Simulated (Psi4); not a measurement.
# MP3/def2-SVPD (core potential) run of [AgCl2]− (SMILES [Cl][Ag-][Cl])

Aim: the energy change on altering one bond length of [AgCl2]− at MP3/def2-SVPD (core potential), from 2 runs. 

Program for the calculation: Psi4 1.11.

4 further runs of the same task are left out: 4 set aside as unsound or not needed.

### 1 Starting point

[AgCl2]− has 3 atoms, charge -1, and is taken as a singlet. As SMILES, `[Cl][Ag-][Cl]`. The shape comes from GFN2-xTB, which is rough for such elements, and wasn't checked as a minimum.

Bond lengths: Ag1–Cl2 2.292 Å, Ag1–Cl3 2.292 Å. Angles: Cl2–Ag1–Cl3 180.0°.

### 2 A single-point energy at MP3/def2-SVPD (core potential)

calc.in

```
memory 1600 mb

molecule system {
  -1 1
  Ag     0.000080     0.000050     0.000040
  Cl    -0.016310    -0.020570     2.291760
  Cl     0.016230     0.020520    -2.291810
  symmetry c1
  no_reorient
  no_com
}

set {
  basis           def2-SVPD
  puream          true
  e_convergence   1e-09
  d_convergence   1e-08
  scf_type        pk
  num_frozen_docc 10
}

energy('mp3')
print_variables()
```

Launch:

```console
psi4 calc.in calc.out -n 1
```

calc.out:

```text
[...]
    !!!  WARNING: ECP capability is in beta. Please check occupations closely.  !!!
[...]
  Running in c1 symmetry.
[...]
  Nuclear repulsion =  182.515915340064282
[...]
  Multiplicity = 1
[...]
  Nalpha       = 27
  Nbeta        = 27
[...]
    Number of basis functions: 88
[...]
   @RHF iter   1: -1064.89822597702232   -6.85184e-01   3.93863e-03 DIIS/ADIIS
[...]
   @RHF iter  10: -1064.98765527186220   -2.27374e-11   9.14017e-09 DIIS
[...]
    Orbital Energies [Eh]
    ---------------------
    Doubly Occupied:
       1A   -104.573743     2A   -104.573706     3A    -10.332869
       4A    -10.332858     5A     -7.807152     6A     -7.807137
       7A     -7.805934     8A     -7.805934     9A     -7.805926
      10A     -7.805926    11A     -4.177471    12A     -2.629714
      13A     -2.624282    14A     -2.624282    15A     -0.850617
      16A     -0.840775    17A     -0.397415    18A     -0.377470
      19A     -0.377470    20A     -0.352715    21A     -0.352715
      22A     -0.265475    23A     -0.254384    24A     -0.254384
      25A     -0.226004    26A     -0.226004    27A     -0.225786
[...]
  @RHF Final Energy: -1064.98765527186220
   => Energetics <=
    Nuclear Repulsion Energy =            182.5159153400642822
    One-Electron Energy =               -1907.5908459185880020
    Two-Electron Energy =                 660.0872753066614678
    Total Energy =                      -1064.9876552718621951
[...]
 Multipole Moments:
 ------------------------------------------------------------------------------------
     Multipole            Electronic (a.u.)      Nuclear  (a.u.)        Total (a.u.)
 ------------------------------------------------------------------------------------
 L = 1.  Multiply by 2.5417464519 to convert [e a0] to [Debye]
 Dipole X            :         -0.0001581            0.0003024            0.0001443
 Dipole Y            :         -0.0000992            0.0001890            0.0000897
 Dipole Z            :          0.0003488           -0.0001701            0.0001787
 Magnitude           :                                                    0.0002466
[...]
	DF-MP2 Total Energy (a.u.)         : -1065.65252143692283
[...]
	DF-MP3 Total Energy (a.u.)         : -1065.64957692334315
[...]
```

Wall time 4.8 s (1 thread of Intel Xeon 6975P-C (Granite Rapids), shared host); peak memory 0.3 GiB.

### 3 The distorted shape

agcl2.inp

```
memory 1600 mb

molecule {
  -1 1
  Ag     0.002539     0.003143    -0.343766
  Cl    -0.016310    -0.020570     2.291760
  Cl     0.018689     0.023613    -2.635616
  units angstrom
  symmetry c1
}

set {
  basis           def2-SVPD
  puream          true
  e_convergence   1e-09
  d_convergence   1e-08
  scf_type        pk
  num_frozen_docc 10
}

energy('mp3')
```

Launch:

```console
psi4 agcl2.inp agcl2.out -n 1
```

agcl2.out:

```text
[...]
    !!!  WARNING: ECP capability is in beta. Please check occupations closely.  !!!
[...]
  Running in c1 symmetry.
[...]
  Nuclear repulsion =  170.459206792159364
[...]
  Multiplicity = 1
[...]
  Nalpha       = 27
  Nbeta        = 27
[...]
    Number of basis functions: 88
[...]
   @RHF iter   1: -1064.89615986725789   -8.64890e-01   4.08451e-03 DIIS/ADIIS
[...]
   @RHF iter  11: -1064.99125546265077   -5.22959e-12   4.84447e-09 DIIS
[...]
    Orbital Energies [Eh]
    ---------------------
    Doubly Occupied:
       1A   -104.583630     2A   -104.563057     3A    -10.342728
       4A    -10.320528     5A     -7.817027     6A     -7.815756
       7A     -7.815756     8A     -7.794489     9A     -7.793795
      10A     -7.793795    11A     -4.188592    12A     -2.639250
      13A     -2.637634    14A     -2.637634    15A     -0.855358
      16A     -0.822047    17A     -0.395353    18A     -0.381019
      19A     -0.381019    20A     -0.367360    21A     -0.367360
      22A     -0.257664    23A     -0.251823    24A     -0.251823
      25A     -0.235809    26A     -0.229785    27A     -0.229785
[...]
  @RHF Final Energy: -1064.99125546265077
   => Energetics <=
    Nuclear Repulsion Energy =            170.4592067921593639
    One-Electron Energy =               -1883.3611712639333291
    Two-Electron Energy =                 647.9107090091232521
    Total Energy =                      -1064.9912554626507699
[...]
 Multipole Moments:
 ------------------------------------------------------------------------------------
     Multipole            Electronic (a.u.)      Nuclear  (a.u.)        Total (a.u.)
 ------------------------------------------------------------------------------------
 L = 1.  Multiply by 2.5417464519 to convert [e a0] to [Debye]
 Dipole X            :          0.0012528           -0.0011690            0.0000838
 Dipole Y            :          0.0035390           -0.0033023            0.0002367
 Dipole Z            :         -4.8529360            4.2346198           -0.6183161
 Magnitude           :                                                    0.6183162
[...]
	DF-MP2 Total Energy (a.u.)         : -1065.64592081594969
[...]
	DF-MP3 Total Energy (a.u.)         : -1065.64644131055684
[...]
```

Run time: 3.9 s. Hardware: 1 thread of Intel Xeon 6975P-C (Granite Rapids), shared host; peak memory 0.3 GiB.

### 4 What came out

Level: MP3/def2-SVPD (core potential), 10 core orbitals frozen.

```
                                                              quantity           value
                                             first shape: total energy  -1065.64958 Eh
                      first shape: HOMO energy (Hartree–Fock orbitals)        -6.14 eV
                      first shape: LUMO energy (Hartree–Fock orbitals)         5.18 eV
    first shape: HOMO–LUMO gap (to an unbound level, set by the basis)        11.32 eV
             first shape: correlation energy (10 core orbitals frozen)      -661.9 mEh
                                         distorted shape: total energy  -1065.64644 Eh
                  distorted shape: HOMO energy (Hartree–Fock orbitals)        -6.25 eV
                  distorted shape: LUMO energy (Hartree–Fock orbitals)         4.96 eV
distorted shape: HOMO–LUMO gap (to an unbound level, set by the basis)        11.21 eV
         distorted shape: correlation energy (10 core orbitals frozen)      -655.2 mEh
   energy change with the Ag1–Cl2 bond stretched from 2.292 to 2.636 Å        0.085 eV
```

**Reading.** With the Ag1–Cl2 bond stretched from 2.292 to 2.636 Å the energy rises by 0.09 eV (8.2 kJ/mol). The first shape isn't relaxed at this level, so the change isn't measured from a minimum.
